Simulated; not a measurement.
**ZnCAs2: short molecular dynamics of a 4-atom cell**

How do the atoms of ZnCAs2 (ordering on zincblende) move when started on their sites? Runs: PBEsol, 30 steps of 3 fs under a Langevin thermostat and barostat at 600 K; PBE, 40 steps of 2 fs under a Langevin thermostat at 300 K. The cell is a 1×1×1 supercell of the structure relaxed with r2SCAN.

Method: DFT, plane waves, PAW, no spin polarisation.

### Step 1. The starting structure

The cell holds 4 atoms (CAs2Zn): a = 6.474 Å, b = 6.474 Å, c = 6.474 Å, α = 32.56°, β = 32.56°, γ = 32.56°.

Structure file:

```
CELL_PARAMETERS angstrom
1.81472 1.04773 6.12523
-1.81472 1.04773 6.12523
0.00000 -2.09546 6.12523
ATOMIC_POSITIONS crystal
Zn 0.99911 0.99911 0.99911
C 0.49471 0.49471 0.49471
As 0.38889 0.38889 0.38889
As 0.86730 0.86730 0.86730
```

### Step 2. Run 1: PBEsol

The input, input.yaml:

```yaml
crystal:
  lattice:
    - [1.8147201141, 1.0477291464, 6.125225599]
    - [-1.8147201141, 1.0477291464, 6.125225599]
    - [0.0, -2.0954582927, 6.125225599]
  atoms:
    - { symbol: Zn, position: [0.9991078631, -0.0008921369, -0.0008921369] }
    - { symbol: C, position: [0.4947088293, 0.4947088293, 0.4947088293] }
    - { symbol: As, position: [0.3888880438, 0.3888880438, 0.3888880438] }
    - { symbol: As, position: [0.8672952636, 0.8672952636, 0.8672952636] }
kpoints:
  mp_grid: { grid: [4, 4, 4] }
hamiltonian:
  xc: pbesol
scf:
  occupations: { method: fermi_dirac, width: 0.052 }
md:
  ensemble: npt_langevin
  temperature: 600
  timestep: 3.0
  n_steps: 30
  initial_velocities: maxwell_boltzmann
  seed: 6606
```

Command:

```
> dft run input.yaml --threads 4 --pin off --max-ram 3686MiB --backend cpu --events-out ev --progress --plain --runs-dir out
```

What it wrote (excerpt; [...] marks lines left out):

```text
Warning: md: disabling space-group detection — thermal motion breaks the input geometry's symmetry, so no spatial operation reduces the k-mesh or symmetrises the density; time reversal is kept, so that k and −k are solved as one point where they differ and the mesh holds both, and exact [...]
Warning: RAYON_NUM_THREADS=4 ignored (pool sized by the plan → 4); use --threads N
[...]
Pseudopotentials: kind: paw
Pseudopotential: Zn, paw, valence charge 12, recommended cutoff 420 eV (normal), Zn.paw
Pseudopotential: C, paw, valence charge 4, recommended cutoff 420 eV (normal), C.paw
Pseudopotential: As, paw, valence charge 15, recommended cutoff 420 eV (normal), As.paw
Functional definition: PBEsol
[...]
Crystal: 4 atoms, lattice volume = 69.877 Å³
Basis set: ecut = 420 eV (smoothed over ±3.0 %; plane waves to 437.0 eV, density to 1747.9 eV), 1449 PW (Γ), FFT grids on a1−a3, a2−a3, a3, exchange–correlation on 50×50×90 points (8 copies of the dense FFT grid, shifted against one another)
Bands: 28, of which v1, the nominal top of the filled ones, is band 23 counted from 1 (22 counted from 0)
Symmetry: 1 space group operations
k-points: 36 of 64 (time reversal used)
[...]
SCF iter   1: F=—  HF=-13150.835190 eV  |F-HF|=—  |Δ(HF+E_count)|=         —  Δρ=9.98e-3  dr2=2.18e-1  ethr=1.77e-3  ⟨swp⟩=6.0  Hψ=4650  notcnv=0
[...]
md step     0: t =     0.00 fs  T =   450.0 K  F+E_penalty+E_count = -13150.79494195 eV  E_kin = 0.232668 eV  conserved = -13150.78184695 eV  P_inst = -1.1048 GPa  V = 69.8766 Å³  selection 1  (9 SCF iters)
[...]
md step     1: t =     3.00 fs  T =   377.8 K  F+E_penalty+E_count = -13150.79716330 eV  E_kin = 0.195357 eV  conserved = -13150.78178211 eV  P_inst = -1.3560 GPa  V = 69.9232 Å³  selection 1  (7 SCF iters)
[...]
SCF iter   3: F=—  HF=-13150.797017 eV  |F-HF|=—  |Δ(HF+E_count)|=   5.80e-5  Δρ=1.37e-4  dr2=3.14e-5  ethr=4.49e-7  ⟨swp⟩=2.0  Hψ=1457  notcnv=0
```

### Step 3. The log goes on: npt_langevin at 600 K

Output, continued (excerpt; [...] marks lines left out):

```text
SCF iter   4: F=—  HF=-13150.797014 eV  |F-HF|=—  |Δ(HF+E_count)|=   3.06e-6  Δρ=3.53e-5  dr2=1.06e-6  ethr=6.82e-8  ⟨swp⟩=2.2  Hψ=1664  notcnv=0
[...]
md step     2: t =     6.00 fs  T =   405.5 K  F+E_penalty+E_count = -13150.79701471 eV  E_kin = 0.209663 eV  conserved = -13150.78154796 eV  P_inst = -1.5407 GPa  V = 70.0176 Å³  selection 1  (7 SCF iters)
[...]
md step     9: t =    27.00 fs  T =   389.7 K  F+E_penalty+E_count = -13150.76616943 eV  E_kin = 0.201511 eV  conserved = -13150.78210804 eV  P_inst = -2.7942 GPa  V = 70.5709 Å³  selection 1  (5 SCF iters)
[...]
md step    16: t =    48.00 fs  T =   642.5 K  F+E_penalty+E_count = -13150.74941937 eV  E_kin = 0.332222 eV  conserved = -13150.78398138 eV  P_inst = -1.6926 GPa  V = 70.6493 Å³  selection 1  (6 SCF iters)
[...]
Fermi energy:    9.530413 eV
[...]
--- Forces (eV/Å), atoms counted from 1 ---
  atom   1  Zn    -0.83901490    -0.02821681     0.54399933
  atom   2  C     -0.18927906     0.32386549    -0.89568332
  atom   3  As     0.54127453     0.13365624     0.41240930
  atom   4  As     0.48701929    -0.42930465    -0.06071421
[...]
--- Stress (GPa, compression-positive) ---
       -5.138276      -2.435297       1.205955
       -2.435297      -3.272324      -0.160210
        1.205955      -0.160210      -1.848246
  P = ⅓ Tr σ = -3.4196 GPa (-34.196 kbar)
--- MD trajectory: 30 steps, t = 0.0 → 90.0 fs ---
  final state: T = 488.9 K   F+E_penalty+E_count = -13150.59240223 eV   E_kin = 0.252796 eV
  conserved energy: peak-to-peak 3.240e-3 eV (8.101e-4 eV/atom) over 90.0 fs
  cell: V = 70.4332 Å³ at the end; means of 31 rows, the approach among them: V = 70.4976 Å³, P_inst = -1.4129 GPa
  mean static stress (GPa): xx -3.3145  yy -1.8363  zz -0.1960  yz 0.9651  xz -0.2246  xy -1.6630
  the result is of one more SCF, on plane waves selected at the last cell: its energy does not rank with the rows'
```

It took 2.9 min on 4 threads of Intel Xeon at 2.50GHz (Skylake/Cascade Lake), shared host; peak memory 0.47 GiB.

### Step 4. Frames and traces

One step in 2; energies are changes from step 0; msd is the mean square displacement from the start, the centre of mass held:

```csv
time (fs),T (K),potential energy change (meV/atom),conserved energy change (meV/atom),volume (Å³/atom),pressure (GPa),msd Zn (Å²),msd As (Å²),msd C (Å²)
0.0,450,0.0,0.00,17.47,-1.1,0.000,0.000,0.000
6.0,406,-0.5,0.07,17.50,-1.5,0.001,0.001,0.000
12.0,298,0.4,0.07,17.55,-2.0,0.003,0.002,0.001
18.0,312,1.5,0.03,17.60,-2.3,0.006,0.004,0.004
24.0,372,4.3,-0.07,17.64,-2.7,0.009,0.006,0.008
30.0,345,9.1,0.02,17.64,-2.9,0.013,0.010,0.015
36.0,438,9.4,0.06,17.64,-2.9,0.017,0.014,0.018
42.0,612,9.9,-0.20,17.66,-2.6,0.025,0.021,0.019
48.0,643,11.4,-0.53,17.66,-1.7,0.034,0.029,0.012
54.0,526,32.5,-0.35,17.66,-0.1,0.044,0.040,0.010
60.0,423,58.3,0.14,17.66,1.2,0.053,0.052,0.013
66.0,555,61.4,-0.49,17.65,1.3,0.065,0.062,0.012
72.0,677,61.7,-0.47,17.66,0.4,0.082,0.072,0.016
78.0,440,65.8,-0.07,17.69,-1.0,0.099,0.079,0.028
84.0,501,59.7,-0.27,17.64,-2.1,0.118,0.082,0.042
90.0,489,50.6,-0.43,17.61,-3.0,0.131,0.082,0.064
```

time (fs), T (K) and a bar:
```
      0.0        450 ##########
      3.0        378 #####
      9.0        311 #
     12.0        298 
     15.0        364 ####
     21.0        309 #
     24.0        372 #####
     27.0        390 ######
     30.0        345 ###
     36.0        438 #########
     39.0        488 ############
     42.0        612 ####################
     48.0        643 ######################
     51.0        713 ###########################
     54.0        526 ###############
     60.0        423 ########
     63.0        413 #######
     66.0        555 #################
     69.0        760 ##############################
     75.0        461 ###########
     78.0        440 #########
     81.0        550 ################
     87.0        436 #########
     90.0        489 ############
```

### Step 5. Frames from the trajectory

Positions (Å) and forces (eV/Å):

```xyz
4
Lattice="1.818 1.049 6.135 -1.818 1.049 6.135 0.000 -2.099 6.135" Properties=species:S:1:pos:R:3:forces:R:3 pbc="T T T" time_fs=12.0 T=298 dE=0.0014
Zn    1.865    1.051    6.086   -0.262   -0.195    0.084
C     0.026   -0.013    9.128    0.024   -0.050    0.131
As    0.008   -0.024    7.163    0.335    0.177    0.282
As   -0.051    0.015   15.970   -0.098    0.068   -0.497
4
Lattice="1.821 1.051 6.145 -1.821 1.051 6.145 0.000 -2.102 6.145" Properties=species:S:1:pos:R:3:forces:R:3 pbc="T T T" time_fs=24.0 T=372 dE=0.0174
Zn    1.891    1.050    6.071   -0.235   -0.465    0.321
C     0.023   -0.064    9.191    0.033   -0.036   -0.417
As    0.022   -0.065    7.193    0.328    0.426    0.563
As   -0.095    0.012   15.998   -0.126    0.075   -0.468
4
Lattice="1.821 1.051 6.145 -1.821 1.051 6.145 0.000 -2.102 6.145" Properties=species:S:1:pos:R:3:forces:R:3 pbc="T T T" time_fs=33.0 T=389 dE=0.0369
Zn    1.903    1.039    6.061   -0.252   -0.469    0.363
C    -0.011   -0.089    9.241    0.008    0.062   -0.897
As    0.025   -0.083    7.217    0.313    0.416    0.693
As   -0.136    0.014   15.993   -0.070   -0.009   -0.159
4
Lattice="1.821 1.052 6.148 -1.821 1.052 6.148 0.000 -2.103 6.148" Properties=species:S:1:pos:R:3:forces:R:3 pbc="T T T" time_fs=45.0 T=642 dE=0.0364
Zn    1.937    1.024    6.044   -0.383   -0.421    0.510
C    -0.047   -0.125    9.219   -0.093    0.206   -0.429
As    0.023   -0.107    7.256    0.368    0.397   -0.006
As   -0.206    0.030   15.988    0.109   -0.182   -0.075
4
Lattice="1.821 1.052 6.148 -1.821 1.052 6.148 0.000 -2.103 6.148" Properties=species:S:1:pos:R:3:forces:R:3 pbc="T T T" time_fs=57.0 T=536 dE=0.1881
Zn    1.980    1.028    6.044   -0.569   -0.413    0.501
C    -0.010   -0.137    9.122   -0.439    0.259    1.592
As    0.028   -0.119    7.294    0.461    0.494   -2.110
As   -0.281    0.060   15.982    0.547   -0.340    0.017
4
Lattice="1.821 1.051 6.146 -1.821 1.051 6.146 0.000 -2.103 6.146" Properties=species:S:1:pos:R:3:forces:R:3 pbc="T T T" time_fs=66.0 T=555 dE=0.2457
Zn    2.009    1.027    6.051   -0.667   -0.397    0.415
C    -0.018   -0.142    9.144   -0.919    0.520    1.022
As    0.038   -0.125    7.309    0.455    0.522   -1.936
As   -0.337    0.066   15.984    1.131   -0.644    0.499
4
Lattice="1.822 1.052 6.150 -1.822 1.052 6.150 0.000 -2.104 6.150" Properties=species:S:1:pos:R:3:forces:R:3 pbc="T T T" time_fs=78.0 T=440 dE=0.2630
Zn    2.056    1.015    6.056   -0.840   -0.245    0.298
C    -0.125   -0.149    9.273   -1.132    0.761   -1.117
As    0.040   -0.128    7.321    0.478    0.381   -0.083
As   -0.402    0.060   16.015    1.495   -0.896    0.902
4
Lattice="1.820 1.051 6.141 -1.820 1.051 6.141 0.000 -2.101 6.141" Properties=species:S:1:pos:R:3:forces:R:3 pbc="T T T" time_fs=90.0 T=489 dE=0.2025
Zn    2.079    0.995    6.021   -0.839   -0.028    0.544
C    -0.277   -0.087    9.295   -0.189    0.324   -0.896
As    0.034   -0.114    7.308    0.541    0.134    0.412
As   -0.429    0.049   16.030    0.487   -0.429   -0.061
```

### Step 6. Run 2: PBE

Changes to input.yaml since step 2:

```diff
@@ -13,11 +13,11 @@
 hamiltonian:
-  xc: pbesol
+  xc: pbe
 scf:
-  occupations: { method: fermi_dirac, width: 0.052 }
+  occupations: { method: fermi_dirac, width: 0.026 }
 md:
-  ensemble: npt_langevin
-  temperature: 600
-  timestep: 3.0
-  n_steps: 30
+  ensemble: nvt_langevin
+  temperature: 300
+  timestep: 2.0
+  n_steps: 40
   initial_velocities: maxwell_boltzmann
-  seed: 6606
+  seed: 2496
```

Command:

```
> dft run input.yaml --threads 4 --pin off --max-ram 3686MiB --backend cpu --events-out ev --progress --plain --runs-dir out
```

What it wrote (excerpt; [...] marks lines left out):

```text
Warning: md: disabling space-group detection — thermal motion breaks the input geometry's symmetry, so no spatial operation reduces the k-mesh or symmetrises the density; time reversal is kept, so that k and −k are solved as one point where they differ and the mesh holds both, and exact [...]
Warning: RAYON_NUM_THREADS=4 ignored (pool sized by the plan → 4); use --threads N
[...]
Pseudopotentials: kind: paw
Pseudopotential: Zn, paw, valence charge 12, recommended cutoff 420 eV (normal), Zn.paw
Pseudopotential: C, paw, valence charge 4, recommended cutoff 420 eV (normal), C.paw
Pseudopotential: As, paw, valence charge 15, recommended cutoff 420 eV (normal), As.paw
Functional definition: PBE
[...]
Crystal: 4 atoms, lattice volume = 69.877 Å³
Basis set: ecut = 420 eV, 1365 PW (Γ), FFT grids on a1−a3, a2−a3, a3, exchange–correlation on 50×50×90 points (8 copies of the dense FFT grid, shifted against one another)
Bands: 28, of which v1, the nominal top of the filled ones, is band 23 counted from 1 (22 counted from 0)
[...]
md step    10: t =    20.00 fs  T =   372.7 K  F+E_penalty+E_count = -13279.38396586 eV  E_kin = 0.192687 eV  (8 SCF iters)
[...]
md step    20: t =    40.00 fs  T =   158.6 K  F+E_penalty+E_count = -13279.35741639 eV  E_kin = 0.081990 eV  (7 SCF iters)
[...]
md step    30: t =    60.00 fs  T =   105.0 K  F+E_penalty+E_count = -13279.38662649 eV  E_kin = 0.054303 eV  (7 SCF iters)
[...]
md step    39: t =    78.00 fs  T =   373.9 K  F+E_penalty+E_count = -13279.40134418 eV  E_kin = 0.193332 eV  (4 SCF iters)
[...]
md step    40: t =    80.00 fs  T =   358.3 K  F+E_penalty+E_count = -13279.38525077 eV  E_kin = 0.185247 eV  (7 SCF iters)
SCF converged after 7 iterations
Free energy (F): -13279.385251 eV
[...]
E sigma→0 (E₀):  -13279.383990 eV
Entropy (-TS):   -0.002522 eV (-0.630 meV/atom)
Fermi energy:    9.594003 eV
[...]
--- Forces (eV/Å), atoms counted from 1 ---
  atom   1  Zn     0.07547502     0.23482053    -0.07390688
  atom   2  C      0.23984570     0.36996273    -1.12659996
  atom   3  As     0.00240513    -0.42199705     0.73503911
  atom   4  As    -0.31772472    -0.18278155     0.46543880
[...]
--- MD trajectory: 40 steps, t = 0.0 → 80.0 fs ---
  final state: T = 358.3 K   F+E_penalty+E_count = -13279.38525077 eV   E_kin = 0.185247 eV
```

Wall time 2.4 min (4 threads of Intel Xeon at 2.50GHz (Skylake/Cascade Lake), shared host); peak memory 0.45 GiB.

### Step 7. Frames and traces

The trajectory, every 3 steps (energies from step 0); msd is the mean square displacement from the start, the centre of mass held:

```csv
time (fs),T (K),potential energy change (meV/atom),msd As (Å²),msd C (Å²),msd Zn (Å²)
0.0,225,0.0,0.000,0.000,0.000
6.0,348,1.2,0.000,0.002,0.000
12.0,366,1.5,0.002,0.008,0.001
18.0,315,2.9,0.004,0.016,0.003
24.0,296,6.1,0.007,0.027,0.004
30.0,168,11.8,0.011,0.036,0.005
36.0,169,12.7,0.014,0.041,0.006
42.0,173,8.9,0.015,0.038,0.008
48.0,182,5.7,0.017,0.029,0.010
54.0,158,5.6,0.020,0.020,0.011
60.0,105,3.1,0.022,0.012,0.012
66.0,205,-3.2,0.023,0.007,0.013
72.0,249,-6.4,0.024,0.010,0.014
78.0,374,-0.5,0.025,0.022,0.014
80.0,358,3.5,0.025,0.028,0.014
```

time (fs), T (K) and a bar:
```
      0.0        225 #############
      4.0        303 #####################
      6.0        348 ##########################
     10.0        368 ############################
     14.0        387 ##############################
     18.0        315 ######################
     20.0        373 ############################
     24.0        296 ####################
     28.0        214 ############
     32.0        172 #######
     34.0        212 ###########
     38.0        122 ##
     42.0        173 #######
     46.0        203 ##########
     48.0        182 ########
     52.0        161 ######
     56.0        153 #####
     60.0        105 
     62.0        115 #
     66.0        205 ###########
     70.0        226 #############
     74.0        232 ##############
     76.0        305 #####################
     80.0        358 ###########################
```

### Step 8. Frames from the trajectory

Extended XYZ, with forces in eV/Å:

```xyz
4
Lattice="1.815 1.048 6.125 -1.815 1.048 6.125 0.000 -2.095 6.125" Properties=species:S:1:pos:R:3:forces:R:3 pbc="T T T" time_fs=10.0 T=368 dE=0.0058
Zn    1.791    1.035    6.117    0.052    0.087   -0.511
C    -0.042    0.063    9.092    0.084   -0.031    0.333
As   -0.017   -0.001    7.145   -0.110   -0.072    0.275
As    0.044   -0.002   15.924   -0.025    0.016   -0.097
4
Lattice="1.815 1.048 6.125 -1.815 1.048 6.125 0.000 -2.095 6.125" Properties=species:S:1:pos:R:3:forces:R:3 pbc="T T T" time_fs=20.0 T=373 dE=0.0152
Zn    1.762    1.031    6.107    0.140    0.109   -0.601
C    -0.085    0.109    9.099    0.193   -0.230   -0.084
As   -0.037   -0.001    7.143   -0.198   -0.056    0.511
As    0.092   -0.010   15.906   -0.135    0.177    0.174
4
Lattice="1.815 1.048 6.125 -1.815 1.048 6.125 0.000 -2.095 6.125" Properties=species:S:1:pos:R:3:forces:R:3 pbc="T T T" time_fs=30.0 T=168 dE=0.0473
Zn    1.742    1.026    6.085    0.145    0.124   -0.580
C    -0.134    0.120    9.118    0.451   -0.339   -0.731
As   -0.058   -0.005    7.136   -0.192   -0.033    0.839
As    0.128   -0.017   15.889   -0.404    0.247    0.471
4
Lattice="1.815 1.048 6.125 -1.815 1.048 6.125 0.000 -2.095 6.125" Properties=species:S:1:pos:R:3:forces:R:3 pbc="T T T" time_fs=40.0 T=159 dE=0.0417
Zn    1.720    1.023    6.058    0.193    0.120   -0.388
C    -0.156    0.117    9.096    0.484   -0.326   -0.507
As   -0.074   -0.007    7.137   -0.222   -0.033    0.568
As    0.145   -0.031   15.884   -0.456    0.239    0.327
4
Lattice="1.815 1.048 6.125 -1.815 1.048 6.125 0.000 -2.095 6.125" Properties=species:S:1:pos:R:3:forces:R:3 pbc="T T T" time_fs=50.0 T=143 dE=0.0216
Zn    1.702    1.023    6.032    0.187    0.049   -0.097
C    -0.153    0.064    9.058    0.319   -0.222    0.401
As   -0.086   -0.018    7.152   -0.231   -0.035   -0.246
As    0.151   -0.046   15.884   -0.275    0.208   -0.058
4
Lattice="1.815 1.048 6.125 -1.815 1.048 6.125 0.000 -2.095 6.125" Properties=species:S:1:pos:R:3:forces:R:3 pbc="T T T" time_fs=60.0 T=105 dE=0.0125
Zn    1.692    1.024    6.025    0.123    0.052    0.039
C    -0.130   -0.004    9.056    0.218   -0.171    0.775
As   -0.103   -0.016    7.167   -0.170   -0.097   -0.638
As    0.158   -0.061   15.886   -0.170    0.216   -0.176
4
Lattice="1.815 1.048 6.125 -1.815 1.048 6.125 0.000 -2.095 6.125" Properties=species:S:1:pos:R:3:forces:R:3 pbc="T T T" time_fs=70.0 T=226 dE=-0.0253
Zn    1.689    1.012    6.019    0.118    0.142    0.078
C    -0.080   -0.082    9.106    0.254   -0.069   -0.051
As   -0.111   -0.010    7.169   -0.130   -0.265   -0.072
As    0.163   -0.059   15.882   -0.241    0.191    0.045
4
Lattice="1.815 1.048 6.125 -1.815 1.048 6.125 0.000 -2.095 6.125" Properties=species:S:1:pos:R:3:forces:R:3 pbc="T T T" time_fs=80.0 T=358 dE=0.0139
Zn    1.681    0.989    6.028    0.075    0.235   -0.074
C    -0.016   -0.170    9.177    0.240    0.370   -1.127
As   -0.124   -0.023    7.169    0.002   -0.422    0.735
As    0.165   -0.051   15.880   -0.318   -0.183    0.465
```

### Step 9. Summary of results

| quantity | value |
| --- | --- |
| run 1: length | 30 steps of 3 fs |
| run 1: temperature, first and last step | 450 and 489 K |
| run 1: temperature, second half | mean 548 K, from 413 to 760 K |
| run 1: potential energy, second half | +49 meV/atom from this run's first step |
| run 1: largest change of the conserved energy | 0.67 meV/atom |
| run 1: volume, first and last step | 17.47 and 17.61 Å³/atom |
| run 1: mean square displacement, second half | Zn 0.075, As 0.060, C 0.023 Å² |
| run 2: length | 40 steps of 2 fs |
| run 2: temperature, first and last step | 225 and 358 K |
| run 2: temperature, second half | mean 199 K, from 105 to 374 K |
| run 2: potential energy, second half | +2 meV/atom from this run's first step |
| run 2: mean square displacement, second half | As 0.021, C 0.020, Zn 0.012 Å² |

**Reading.** Run 1: Against a set 600 K the second half averages 548 K with a spread of 106 K (in equilibrium 4 atoms would scatter by about 245 K, over a far longer run). The conserved energy strays from its start by at most 0.67 meV/atom, 1.1 % of the mean kinetic energy, which is good for a step of 3 fs. No atom gets farther than 0.37 Å from its start, with the drift of the whole removed, against a typical distance of 2.1 Å between sites at the start. The volume changes by +0.8 % from first to last step, and is still moving at the end, so it is no equilibrium value. Run 2: Against a set 300 K the second half averages 199 K with a spread of 72 K (in equilibrium 4 atoms would scatter by about 122 K, over a far longer run). The farthest move is 0.20 Å, against a mean nearest distance of 2.1 Å at the start: no atom has changed site so far. Averages from a run of 90 fs with 4 atoms are rough.
